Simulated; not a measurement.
Predict the output of the script below (the DFT code, driven from Python).

`bde.py`:
```python
"""X-H bond energies and deprotonation of CH4FGaSi without relaxation."""

import dft


def total_energy(molecule, charge=0, unpaired=0):
    calc = molecule.calculation().basis(gaussian="def2-SVP").functional("cam_b3lyp")
    if charge:
        calc = calc.charge(charge)
    if unpaired:
        calc = calc.spin("collinear", total=unpaired)
    return calc.run(threads=1).report["free_energy_ev"]

GEOMETRY = """
F     0.56180   -0.64180    2.03450
Ga   -0.72850    0.04880    1.56830
C     0.44100    0.75530    0.03960
Si    0.01910   -0.86640   -0.68860
H     1.44450    1.05610   -0.40760
H    -0.29500    1.53960   -0.16480
H     0.04950   -0.79540   -2.14720
H    -1.40030   -1.15330   -0.29010
"""

def without(molecule, index):
    rest = dft.Crystal.molecule()
    for i, site in enumerate(molecule.cartesian_sites):
        if i != index:
            rest = rest.atom(site.symbol, site.position_ang)
    return rest

mol = dft.Crystal.molecule()
for line in GEOMETRY.strip().splitlines():
    symbol, *xyz = line.split()
    mol = mol.atom(symbol, [float(v) for v in xyz])

whole = total_energy(mol, 0)
hydrogen = total_energy(dft.Crystal.molecule().atom("H", (0, 0, 0)), 0, 1)
print(f"E(molecule) = {whole:.5f} eV, E(H) = {hydrogen:.5f} eV")
for index in [5, 7]:
    radical = total_energy(without(mol, index), 0, 1)
    print(f"H{index}: homolysis {23.060548 * (radical + hydrogen - whole):.1f} kcal/mol")
    anion = total_energy(without(mol, index), -1)
    print(f"H{index}: loss of a proton {23.060548 * (anion - whole):.1f} kcal/mol")
```

Running `python bde.py` prints:
```text
E(molecule) = -64059.71503 eV, E(H) = -13.54842 eV
H5: homolysis 68.8 kcal/mol
H5: loss of a proton 341.8 kcal/mol
H7: homolysis 62.9 kcal/mol
H7: loss of a proton 331.7 kcal/mol
```

What to keep in mind:
- Total energies depend on the basis set; only differences at equal settings carry meaning.
- The geometry is a force-field or estimated start, not a minimum of this method, and the basis set is short of its limit. All parts are taken at fixed geometry, without zero-point energy.
- The expectation value of S² is noticeably off S(S+1) in at least one run, so that state is spin-contaminated.
- Anions want diffuse functions, which this basis lacks.
- The whole script took 40 s on 1 thread of Arm Neoverse V2 (shared host), peak memory 0.37 GiB.

(Lines on the test bed's own set-up are left out of the output.)
